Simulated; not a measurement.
# HfPt: a trial structure relaxed, part 2 of 2

Where does HfPt go from the start given, NaTl (B32) type (Fd-3m, No. 227)?

DFT PBE, scalar-relativistic, plane waves, PAW.

## (4) Relaxing cell and atoms

Input file input.yaml:

```yaml
crystal:
  lattice:
    - [0.0, 3.2756356033, 3.2756356033]
    - [3.2756356033, 0.0, 3.2756356033]
    - [3.2756356033, 3.2756356033, 0.0]
  atoms:
    - { symbol: Hf, position: [0.0, 0.0, 0.0] }
    - { symbol: Hf, position: [0.25, 0.25, 0.25] }
    - { symbol: Pt, position: [0.5, 0.5, 0.5] }
    - { symbol: Pt, position: [0.75, 0.75, 0.75] }
basis:
  ecutwfc: 420
kpoints:
  mp_grid: { grid: [10, 10, 10] }
hamiltonian:
  xc: pbe
scf:
  occupations: { method: gaussian, width: 0.02 }
output:
  forces: true
  stress: true
  eigenvalues: true
relax:
  adjacent_minimum: "off"
  f_tol: 0.01
  max_steps: 80
  cell: { stress_tol: 0.05 }
```

Command:

```sh
$ dft run input.yaml --threads 1 --pin off --max-ram 2560MiB --backend cpu --events-out ev --progress --plain --runs-dir out
```

Standard output:

```text
Warning: RAYON_NUM_THREADS=1 ignored (pool sized by the plan → 1); use --threads N
Engine: dft, aarch64-unknown-linux-gnu
Pseudopotentials: kind: paw
Pseudopotential: Hf, paw, valence charge 26, recommended cutoff 420 eV (normal), Hf.paw
Pseudopotential: Pt, paw, valence charge 18, recommended cutoff 420 eV (normal), Pt.paw
Functional definition: PBE
  parameter kappa = 0.804
  parameter beta = 0.06672455060314922
  exchange = pbe_x(kappa = kappa, mu = beta*pi^2/3)
  correlation = pbe_c(beta = beta)
Crystal: 4 atoms, lattice volume = 70.294 Å³
Basis set: ecut = 420 eV, 1363 PW (Γ), exchange–correlation on 64×64×64 points (8 copies of the dense FFT grid, shifted against one another)
Bands: 53, of which v1, the nominal top of the filled ones, is band 44 counted from 1 (43 counted from 0)
Symmetry: 48 space group operations
Space group: Fd-3m (ITA 227), of the structure as read, at distance tolerance 4.1e-5 Å
k-points: 47 of 1000
Non-local potential: Hf, projectors of the file, l = 0: 3, l = 1: 2, l = 2: 2, l = 3: 3
Non-local potential: Pt, projectors of the file, l = 0: 3, l = 1: 2, l = 2: 2, l = 3: 1
PAW form: soft (Blöchl's): semilocal exchange-correlation on the pseudo side does not see the compensation charge
PAW one-centre angular grid: Hf, 590 points (default); XC on 64 Gauss nodes
PAW one-centre angular grid: Pt, 590 points (default); XC on 64 Gauss nodes
Initial density: superposition of atomic densities (neutral atoms: chi_scale 0, normalization atom), corrected by the library's trained network
Initial wavefunctions: pseudopotential atomic-orbital guess
Functional: x = pbe(κ = 0.804, μ = 0.2195149727645171), c = pbe(β = 0.06672455060314922)
SCF iter   1: F=—  HF=-56491.697800 eV  |F-HF|=—  |Δ(HF+E_count)|=         —  Δρ=8.15e-3  dr2=6.90e-2  ethr=1.77e-3  ⟨swp⟩=5.5  Hψ=7512  notcnv=0  defer=2
preconditioner: auto → Resta (q_TF=auto, 2.832 Å⁻¹)  ε∞=7.0  [insulator: Δε(μ)=0.236 eV  Ē_g=14.944 eV  σ=0.020 eV  W_gap=1.00  n_scr=26 (ndim 8)  ℏωp=36.5 eV  f_vac=0.000  D(μ)=0.00/eV (n_scr^D=0)  ε∞_Penn≈7.0]
SCF iter   2: F=—  HF=-56491.691411 eV  |F-HF|=—  |Δ(HF+E_count)|=   6.39e-3  Δρ=4.77e-3  dr2=2.37e-2  ethr=7.84e-5  ⟨swp⟩=2.0  Hψ=3156  notcnv=0  defer=125
SCF iter   3: F=—  HF=-56491.687661 eV  |F-HF|=—  |Δ(HF+E_count)|=   3.75e-3  Δρ=8.19e-4  dr2=5.70e-4  ethr=2.70e-5  ⟨swp⟩=2.0  Hψ=3968  notcnv=0  defer=129
SCF iter   4: F=—  HF=-56491.686585 eV  |F-HF|=—  |Δ(HF+E_count)|=   1.08e-3  Δρ=3.90e-4  dr2=4.53e-5  ethr=6.47e-7  ⟨swp⟩=2.1  Hψ=4345  notcnv=0  defer=129
SCF iter   5: F=—  HF=-56491.686640 eV  |F-HF|=—  |Δ(HF+E_count)|=   5.49e-5  Δρ=6.83e-5  dr2=2.40e-6  ethr=5.15e-8  ⟨swp⟩=2.1  Hψ=4283  notcnv=0  defer=129
SCF iter   6: F=—  HF=-56491.686639 eV  |F-HF|=—  |Δ(HF+E_count)|=   1.40e-6  Δρ=1.28e-5  dr2=1.23e-7  ethr=2.73e-9  ⟨swp⟩=2.0  Hψ=4353  notcnv=0  defer=129
SCF iter   7: F=—  HF=-56491.686639 eV  |F-HF|=—  |Δ(HF+E_count)|=   8.68e-8  Δρ=4.61e-6  dr2=7.42e-9  ethr=1.14e-10  ⟨swp⟩=8.3  Hψ=9818  notcnv=0
SCF iter   8: F=-56491.686639 eV  HF=-56491.686639 eV  |F-HF|=5.46e-10  |Δ(HF+E_count)|=   1.45e-8  Δρ=1.27e-6  dr2=8.16e-10  ethr=8.43e-12  ⟨swp⟩=4.0  Hψ=7505  notcnv=0
SCF 1 converged in 8 iterations: F = -56491.686639 eV  dr2 = 8.16e-10
relax step   1: F+E_penalty+E_count = -56491.68663879 eV  Δ(F+E_penalty+E_count) = +0.000e0 eV  max|allowed force component| = 4.395e-17 eV/Å  Δτ_max = 0.0000 Å  P = +0.179 GPa  Ω = 70.294 Å³  (8 SCF iters, dr2 threshold 1.00e-7 eV, accepted)
Crystal: 4 atoms, lattice volume = 70.556 Å³
Basis set: ecut = 420 eV, 1411 PW (Γ), exchange–correlation on 64×64×64 points (8 copies of the dense FFT grid, shifted against one another)
Initial density: handed on by an earlier stage of this run
Initial wavefunctions: those handed on with the density
iter 1 solved again at ethr=3.51e-6 eV; its pass at ethr=3.10e-3 eV (dr2=3.09e-3 eV) is discarded
SCF iter   1: F=—  HF=-56491.686722 eV  |F-HF|=—  |Δ(HF+E_count)|=         —  Δρ=1.32e-3  dr2=3.15e-3  ethr=3.51e-6  ⟨swp⟩=2.1  Hψ=7247  notcnv=0
preconditioner: auto → Resta (q_TF=auto, 2.831 Å⁻¹)  ε∞=6.9  [insulator: Δε(μ)=0.200 eV  Ē_g=14.957 eV  σ=0.020 eV  W_gap=1.00  n_scr=26 (ndim 8)  ℏωp=36.5 eV  f_vac=0.000  D(μ)=0.00/eV (n_scr^D=0)  ε∞_Penn≈6.9]
SCF iter   2: F=—  HF=-56491.686375 eV  |F-HF|=—  |Δ(HF+E_count)|=   3.48e-4  Δρ=6.25e-4  dr2=7.47e-4  ethr=3.51e-6  ⟨swp⟩=1.0  Hψ=2493  notcnv=0
SCF iter   3: F=—  HF=-56491.686263 eV  |F-HF|=—  |Δ(HF+E_count)|=   1.12e-4  Δρ=1.07e-4  dr2=1.16e-5  ethr=8.49e-7  ⟨swp⟩=2.0  Hψ=2737  notcnv=0
SCF iter   4: F=—  HF=-56491.686268 eV  |F-HF|=—  |Δ(HF+E_count)|=   5.41e-6  Δρ=6.20e-5  dr2=1.30e-6  ethr=1.32e-8  ⟨swp⟩=2.0  Hψ=4466  notcnv=0
SCF iter   5: F=—  HF=-56491.686266 eV  |F-HF|=—  |Δ(HF+E_count)|=   1.53e-6  Δρ=2.09e-5  dr2=1.52e-7  ethr=1.48e-9  ⟨swp⟩=2.7  Hψ=5107  notcnv=0
SCF iter   6: F=-56491.686266 eV  HF=-56491.686266 eV  |F-HF|=2.73e-9  |Δ(HF+E_count)|=   4.28e-8  Δρ=4.25e-6  dr2=8.53e-9  ethr=9.10e-11  ⟨swp⟩=4.1  Hψ=8620  notcnv=0
SCF 2 converged in 6 iterations: F = -56491.686266 eV  dr2 = 8.53e-9
relax step   2: F+E_penalty+E_count = -56491.68626646 eV  Δ(F+E_penalty+E_count) = +3.723e-4 eV  max|allowed force component| = 1.735e-16 eV/Å  Δτ_max = 0.0000 Å  P = -0.504 GPa  Ω = 70.556 Å³  energy of the carried Pulay correction = -1.041e-4 eV  (6 SCF iters, dr2 threshold 8.01e-8 eV, rejected (line search))
Crystal: 4 atoms, lattice volume = 70.362 Å³
iter 1 solved again at ethr=1.94e-6 eV; its pass at ethr=3.10e-3 eV (dr2=1.71e-3 eV) is discarded
SCF iter   1: F=—  HF=-56491.686897 eV  |F-HF|=—  |Δ(HF+E_count)|=         —  Δρ=9.81e-4  dr2=1.72e-3  ethr=1.94e-6  ⟨swp⟩=2.0  Hψ=7232  notcnv=0
preconditioner: auto → Resta (q_TF=auto, 2.832 Å⁻¹)  ε∞=6.9  [insulator: Δε(μ)=0.195 eV  Ē_g=14.968 eV  σ=0.020 eV  W_gap=1.00  n_scr=26 (ndim 8)  ℏωp=36.5 eV  f_vac=0.000  D(μ)=0.00/eV (n_scr^D=0)  ε∞_Penn≈6.9]
SCF iter   2: F=—  HF=-56491.686711 eV  |F-HF|=—  |Δ(HF+E_count)|=   1.86e-4  Δρ=4.64e-4  dr2=4.08e-4  ethr=1.94e-6  ⟨swp⟩=1.0  Hψ=2493  notcnv=0
SCF iter   3: F=—  HF=-56491.686644 eV  |F-HF|=—  |Δ(HF+E_count)|=   6.69e-5  Δρ=7.94e-5  dr2=6.58e-6  ethr=4.64e-7  ⟨swp⟩=2.0  Hψ=2729  notcnv=0
SCF iter   4: F=—  HF=-56491.686650 eV  |F-HF|=—  |Δ(HF+E_count)|=   6.52e-6  Δρ=4.52e-5  dr2=6.93e-7  ethr=7.48e-9  ⟨swp⟩=2.0  Hψ=4466  notcnv=0
SCF iter   5: F=—  HF=-56491.686650 eV  |F-HF|=—  |Δ(HF+E_count)|=   8.17e-7  Δρ=1.44e-5  dr2=6.96e-8  ethr=7.87e-10  ⟨swp⟩=2.5  Hψ=4754  notcnv=0
SCF iter   6: F=—  HF=-56491.686650 eV  |F-HF|=—  |Δ(HF+E_count)|=   3.03e-8  Δρ=2.89e-6  dr2=3.89e-9  ethr=7.91e-11  ⟨swp⟩=2.3  Hψ=4320  notcnv=0
SCF iter   7: F=—  HF=-56491.686650 eV  |F-HF|=—  |Δ(HF+E_count)|=  1.31e-10  Δρ=6.50e-7  dr2=1.70e-10  ethr=4.42e-12  ⟨swp⟩=2.0  Hψ=4346  notcnv=0
SCF iter   8: F=-56491.686650 eV  HF=-56491.686650 eV  |F-HF|=0.00e0  |Δ(HF+E_count)|=  3.64e-11  Δρ=1.84e-7  dr2=2.08e-11  ethr=1.00e-12  ⟨swp⟩=4.7  Hψ=9476  notcnv=0
SCF 3 converged in 8 iterations: F = -56491.686650 eV  dr2 = 2.08e-11
relax step   3: F+E_penalty+E_count = -56491.68664957 eV  Δ(F+E_penalty+E_count) = -1.079e-5 eV  max|allowed force component| = 7.055e-17 eV/Å  Δτ_max = 0.0000 Å  P = -0.001 GPa  Ω = 70.362 Å³  energy of the carried Pulay correction = -2.724e-5 eV  (8 SCF iters, accepted)
Initial wavefunctions: pseudopotential atomic-orbital guess (no wavefunctions were taken with the density)
iter 1 solved again at ethr=7.27e-9 eV; its pass at ethr=3.10e-3 eV (dr2=6.40e-6 eV) is discarded
SCF iter   1: F=—  HF=-56491.686675 eV  |F-HF|=—  |Δ(HF+E_count)|=         —  Δρ=2.63e-6  dr2=8.97e-10  ethr=7.27e-9  ⟨swp⟩=4.1  Hψ=15674  notcnv=0
preconditioner: auto → Resta (q_TF=auto, 2.832 Å⁻¹)  ε∞=6.9  [insulator: Δε(μ)=0.198 eV  Ē_g=14.968 eV  σ=0.020 eV  W_gap=1.00  n_scr=26 (ndim 8)  ℏωp=36.5 eV  f_vac=0.000  D(μ)=0.00/eV (n_scr^D=0)  ε∞_Penn≈6.9]
SCF iter   2: F=—  HF=-56491.686681 eV  |F-HF|=—  |Δ(HF+E_count)|=   6.40e-6  Δρ=1.39e-6  dr2=3.11e-10  ethr=1.02e-12  ⟨swp⟩=3.0  Hψ=5809  notcnv=0
SCF iter   3: F=—  HF=-56491.686681 eV  |F-HF|=—  |Δ(HF+E_count)|=  7.28e-12  Δρ=7.58e-7  dr2=8.03e-11  ethr=1.00e-12  ⟨swp⟩=2.0  Hψ=3140  notcnv=0
iter 4 did not close the SCF: its close was put off for the readings that it lacked (scf_convergence_deferred on its scf_iter line)
SCF iter   4: F=-56491.686681 eV  HF=-56491.686681 eV  |F-HF|=7.28e-12  |Δ(HF+E_count)|=  2.18e-11  Δρ=3.25e-7  dr2=1.54e-11  ethr=1.00e-12  ⟨swp⟩=1.0  Hψ=2491  notcnv=0
iter 5 did not close the SCF: its close was put off for the readings that it lacked (scf_convergence_deferred on its scf_iter line)
SCF iter   5: F=-56491.686681 eV  HF=-56491.686681 eV  |F-HF|=0.00e0  |Δ(HF+E_count)|=  1.46e-11  Δρ=8.02e-8  dr2=9.58e-13  ethr=1.00e-12  ⟨swp⟩=1.0  Hψ=2491  notcnv=0
iter 6 did not close the SCF: its close was put off for the readings that it lacked (scf_convergence_deferred on its scf_iter line)
SCF iter   6: F=-56491.686681 eV  HF=-56491.686681 eV  |F-HF|=1.46e-11  |Δ(HF+E_count)|=    0.00e0  Δρ=9.27e-9  dr2=1.50e-14  ethr=1.00e-12  ⟨swp⟩=1.0  Hψ=2491  notcnv=0
iter 7 did not close the SCF: its close was put off for the readings that it lacked (scf_convergence_deferred on its scf_iter line)
SCF iter   7: F=-56491.686681 eV  HF=-56491.686681 eV  |F-HF|=7.28e-12  |Δ(HF+E_count)|=  7.28e-12  Δρ=7.99e-10  dr2=3.74e-16  ethr=1.00e-12  ⟨swp⟩=1.0  Hψ=2491  notcnv=0
SCF iter   8: F=-56491.686681 eV  HF=-56491.686681 eV  |F-HF|=7.28e-12  |Δ(HF+E_count)|=  7.28e-12  Δρ=1.36e-10  dr2=1.21e-17  ethr=1.00e-12  ⟨swp⟩=1.3  Hψ=5318  notcnv=0
SCF 4 converged in 8 iterations: F = -56491.686681 eV  dr2 = 1.21e-17
relax step   4: F+E_penalty+E_count = -56491.68668126 eV  Δ(F+E_penalty+E_count) = -3.169e-5 eV  max|allowed force component| = 5.956e-17 eV/Å  Δτ_max = 0.0000 Å  P = -0.001 GPa  Ω = 70.362 Å³  stress off target by 1.33e-3 GPa  SCF on the basis re-selected at this cell (its energy is not comparable with the rows above)  (8 SCF iters)
basis re-selected at this cell: Δ(F+E_penalty+E_count) = -3.169e-5 eV, ΔP = -0.000 GPa vs the last step (what re-selecting the basis moved, of the pressure what is left beyond the Pulay correction that the steps carried, after the strain that the cell walked since its last selection, with what the two solves' SCF thresholds leave and, on support functions, any second-order correction that the steps lacked; it is no measure of the basis error at this ecutwfc). This SCF's stress stands 1.33e-3 GPa from its target on what of the cell is left free (relax.cell.stress_tol is 5.00e-2 GPa) and its largest allowed force component is 5.96e-17 eV/Å (relax.f_tol is 1.00e-2 eV/Å): within both
SCF converged after 8 iterations
Free energy (F): -56491.686681 eV
Harris-Foulkes:  -56491.686681 eV  (|F-HF|=7.28e-12)
Internal energy: -56491.686681 eV  (E = F + TS)
E sigma→0 (E₀):  -56491.686681 eV
Fermi energy:    23.059855 eV
--- Per-component energies (eV) ---
  E_band       = -69.901511
  E_kinetic    = 2125.664629
  E_local      = -12588.020477  (includes V_loc(G=0)·N_el)
  E_nonlocal   = -2092.880740
  E_hartree    = 5679.917214
  E_xc         = -1127.060495
  E_vxc        = -1142.601329  (∫ρ·V_xc dr)
  E_paw        = -32762.502821  (= ΣΔE_a)
  E_vpaw       = 2268.101585  (= ΣTr[D̂ρ^β])
  E_aug_tail   = 0.000392  (compensation charges beyond the density's cutoff)
  E_ewald      = -15726.804384
  E_smearing   = -0.000000  (= −TS)
  E_closure    = 0.000000  (closes the sum)
  Σ components = -56491.686681   (vs F -56491.686681, Δ=0.00e0)
--- Forces (eV/Å), atoms counted from 1 ---
  atom   1  Hf     0.00000000     0.00000000    -0.00000000
  atom   2  Hf     0.00000000    -0.00000000     0.00000000
  atom   3  Pt     0.00000000     0.00000000    -0.00000000
  atom   4  Pt     0.00000000    -0.00000000    -0.00000000
  max |Σ_I F_I| component: 5.09e-17 eV/Å
--- Stress (GPa, compression-positive) ---
       -0.001330       0.000000      -0.000000
        0.000000      -0.001330       0.000000
       -0.000000       0.000000      -0.001330
  P = ⅓ Tr σ = -0.0013 GPa (-0.013 kbar)
--- Band table (eV; the first three rows and the last of 47) ---
  k-point 0: bands = ["-75.7659", "-75.7504", "-39.3273", "-39.1660", "-30.0039", "-30.0039", "-30.0039", "-29.9015", "-29.9015", "-29.9015", "-8.2592", "-8.2592", "-8.2592", "-7.6847", "-7.6847", "-7.6847", "10.7150", "10.7450", "10.7450", "10.7450", "10.7597", "10.7597", "10.7597", "10.8014", "10.8014", "10.8014", "10.8232", "10.8232", "10.8232", "10.8316", "13.9306", "17.3046", "17.3046", "18.7158", "18.7158", "18.7158", "19.2739", "19.2739", "19.2739", "21.2141", "21.2141", "22.3160", "22.3160", "22.3160", "24.9836", "24.9836", "26.0615", "26.0615", "26.0615", "27.4689", "28.1370", "28.1370", "28.4596"]
  k-point 1: bands = ["-75.7657", "-75.7507", "-39.3244", "-39.1690", "-30.0048", "-30.0048", "-30.0032", "-29.9021", "-29.9006", "-29.9006", "-8.2660", "-8.2660", "-8.2584", "-7.6871", "-7.6775", "-7.6775", "10.7163", "10.7440", "10.7440", "10.7452", "10.7589", "10.7620", "10.7620", "10.7997", "10.7997", "10.8011", "10.8223", "10.8223", "10.8231", "10.8306", "14.0884", "17.3904", "17.3904", "18.5374", "18.6721", "18.6721", "19.3112", "19.3112", "19.3120", "21.1926", "21.1926", "22.2391", "22.2391", "22.2804", "24.9970", "24.9970", "25.2213", "25.9025", "25.9025", "27.7285", "28.0974", "28.0974", "28.8739"]
  k-point 2: bands = ["-75.7649", "-75.7515", "-39.3163", "-39.1774", "-30.0072", "-30.0072", "-30.0013", "-29.9038", "-29.8983", "-29.8983", "-8.2831", "-8.2831", "-8.2572", "-7.6921", "-7.6593", "-7.6593", "10.7198", "10.7431", "10.7431", "10.7456", "10.7569", "10.7665", "10.7665", "10.7955", "10.7955", "10.7998", "10.8197", "10.8197", "10.8227", "10.8280", "14.5414", "17.6336", "17.6336", "18.2366", "18.5878", "18.5878", "19.2460", "19.3858", "19.3858", "21.0591", "21.0591", "22.1187", "22.1187", "22.1463", "23.8182", "24.8384", "24.8384", "25.7350", "25.7350", "27.9453", "27.9453", "28.0804", "29.8982"]
  k-point 46: bands = ["-75.7582", "-75.7582", "-39.2473", "-39.2473", "-30.0214", "-30.0214", "-29.9531", "-29.9531", "-29.8833", "-29.8833", "-8.3903", "-8.3903", "-7.9770", "-7.9770", "-7.5495", "-7.5495", "10.7389", "10.7389", "10.7523", "10.7523", "10.7645", "10.7645", "10.7789", "10.7789", "10.7934", "10.7934", "10.8020", "10.8020", "10.8173", "10.8173", "17.1525", "17.1525", "17.6012", "17.6012", "18.7661", "18.7661", "19.3665", "19.3665", "20.3687", "20.3687", "21.0705", "21.0705", "21.5659", "21.5659", "23.7907", "23.7907", "24.5053", "24.5053", "26.5261", "26.5261", "27.0387", "27.0387", "27.6575"]
--- Relaxed structure (3 steps of the walk, 2 accepted, 1 SCFs on fresh bases) ---
  F+E_penalty+E_count = -56491.68668126 eV   max|allowed force component| = 5.956e-17 eV/Å   (the final SCF, on the basis selected at the relaxed cell)
  cell:  # Å, volume = 70.3623 Å³
    - [-1.3136506022308944e-35, 3.2766994920943797, 3.2766994920943797]
    - [3.2766994920943797, -2.587493610454792e-35, 3.2766994920943797]
    - [3.2766994920943797, 3.2766994920943797, 6.369215041119488e-36]
  atoms:
    - { symbol: Hf, position: [-6.73699701432143e-36, 1.7761173946847407e-35, -6.124542740292214e-37] }
    - { symbol: Hf, position: [0.25, 0.25, 0.25] }
    - { symbol: Pt, position: [0.5, 0.5, 0.5] }
    - { symbol: Pt, position: [0.7499999999999999, 0.7499999999999999, 0.7499999999999999] }
```

It took 55 s on 1 thread of Arm Neoverse V1, shared host; peak memory 0.44 GiB.

Relaxation path:

| step | energy from step 1 (eV/cell) | largest force component (eV/Å) | pressure (GPa) | volume (Å³) |
| --- | --- | --- | --- | --- |
| 1 | 0.0000 | 0.0000 | 0.18 | 70.29 |
| 2 | 0.0004 | 0.0000 | -0.50 | 70.56 |
| 3 | 0.0000 | 0.0000 | 0.00 | 70.36 |
| 4 | 0.0000 | 0.0000 | 0.00 | 70.36 |

Step 1 is the start. Step 4 repeats the geometry before it on a plane-wave basis chosen anew for that cell, so its energy need not be comparable with the rows above. Step 2 was tried and not accepted.

Lengths and angles in the start's conventional setting:

|  | before | after | change |
| --- | --- | --- | --- |
| a (Å) | 6.551 | 6.553 | 0.0 % |
| b (Å) | 6.551 | 6.553 | 0.0 % |
| c (Å) | 6.551 | 6.553 | 0.0 % |
| volume (Å³/atom) | 17.57 | 17.59 | +0.1 % |
| shortest distance (Å) | 2.837 | 2.838 | 0.0 % |
| space group (0.01 Å) | Fd-3m | Fd-3m | same |

The run keeps the 48 symmetry operations of the start, so it could not have lowered the symmetry.

## (5) Changing settings: ecutwfc 550 eV, ecutrho_ratio 12

Input file input.yaml:

```yaml
crystal:
  lattice:
    - [0.0, 3.2766994921, 3.2766994921]
    - [3.2766994921, 0.0, 3.2766994921]
    - [3.2766994921, 3.2766994921, 0.0]
  atoms:
    - { symbol: Hf, position: [0.0, 0.0, 0.0] }
    - { symbol: Hf, position: [0.25, 0.25, 0.25] }
    - { symbol: Pt, position: [0.5, 0.5, 0.5] }
    - { symbol: Pt, position: [0.75, 0.75, 0.75] }
basis:
  ecutwfc: "550 eV"
  ecutrho_ratio: 12
kpoints:
  mp_grid: { grid: [10, 10, 10] }
hamiltonian:
  xc: pbe
scf:
  occupations: { method: gaussian, width: 0.02 }
output:
  forces: true
  eigenvalues: true
  stress: true
```

Command:

```sh
$ dft run input.yaml --threads 1 --pin off --max-ram 2560MiB --backend cpu --events-out ev --progress --plain --runs-dir out
```

Standard output, cut to the lines that bear on the results:

```text
Warning: RAYON_NUM_THREADS=1 ignored (pool sized by the plan → 1); use --threads N
[...]
[... 4 set-up lines as earlier in the session ...]
[...]
Crystal: 4 atoms, lattice volume = 70.362 Å³
Basis set: ecut = 550 eV, 2085 PW (Γ), exchange–correlation on 128×128×128 points (8 copies of the dense FFT grid, shifted against one another)
Bands: 53, of which v1, the nominal top of the filled ones, is band 44 counted from 1 (43 counted from 0)
[... 2 set-up lines as earlier in the session ...]
k-points: 47 of 1000
[...]
SCF iter   1: F=—  HF=-56491.704600 eV  |F-HF|=—  |Δ(HF+E_count)|=         —  Δρ=8.16e-3  dr2=6.96e-2  ethr=1.77e-3  ⟨swp⟩=5.5  Hψ=7518  notcnv=0  defer=2
[...]
SCF iter   8: F=-56491.693010 eV  HF=-56491.693010 eV  |F-HF|=2.18e-11  |Δ(HF+E_count)|=   7.35e-9  Δρ=1.45e-6  dr2=8.31e-10  ethr=1.35e-11  ⟨swp⟩=4.0  Hψ=7066  notcnv=0
[...]
SCF converged after 8 iterations
Free energy (F): -56491.693010 eV
[...]
E sigma→0 (E₀):  -56491.693010 eV
Fermi energy:    23.059331 eV
[...]
--- Forces (eV/Å), atoms counted from 1 ---
  atom   1  Hf    -0.00000000     0.00000000    -0.00000000
  atom   2  Hf    -0.00000000    -0.00000000    -0.00000000
  atom   3  Pt    -0.00000000    -0.00000000    -0.00000000
  atom   4  Pt    -0.00000000    -0.00000000    -0.00000000
[...]
--- Stress (GPa, compression-positive) ---
       -0.020068      -0.000000      -0.000000
        0.000000      -0.020068       0.000000
       -0.000000      -0.000000      -0.020068
  P = ⅓ Tr σ = -0.0201 GPa (-0.201 kbar)
--- Band table (eV; the first three rows and the last of 47) ---
[...]
```

Wall time 20 s (1 thread of Arm Neoverse V1, shared host); peak memory 0.7 GiB.

| run | ending | energy change | pressure (GPa) | gap (eV) | force (eV/Å) | cycles | time |
| --- | --- | --- | --- | --- | --- | --- | --- |
| step 4 | converged | 0 | 0.0 | 0.20 | 0.00 | - | 55 s |
| variant | converged | -1.6 meV/atom | 0.0 | 0.20 | 0.00 | 8 | 20 s |

Changing the cutoff and numerical grids moves the energy by -1.6 meV/atom.

## (6) Results

What follows sums up all 2 parts. Changes of volume or cell count from the first structure of part 1.

Formation energies count from the elements, computed with the same settings in runs not shown here.

```
                          quantity                                                                      value
               cell (conventional)  a = 6.553 Å, b = 6.553 Å, c = 6.553 Å, α = 90.00°, β = 90.00°, γ = 90.00°
                       space group                                                            Fd-3m (No. 227)
                            volume                                                              17.59 Å³/atom
                   gap on the mesh                                                                    0.20 eV
formation energy from the elements                                                             -0.732 eV/atom
```

What this shows: The space group stayed Fd-3m, and from the first guess the volume went from 19.23 to 17.59 Å³/atom. With -0.73 eV/atom it lies under the elements, which doesn't yet make it stable against other compounds of them. These runs have no spin-orbit coupling; with Hf, Pt it would split and shift bands.

The gaps are Kohn-Sham values of a semilocal functional, not quasiparticle or optical gaps. Such gaps usually fall short of the measured ones.
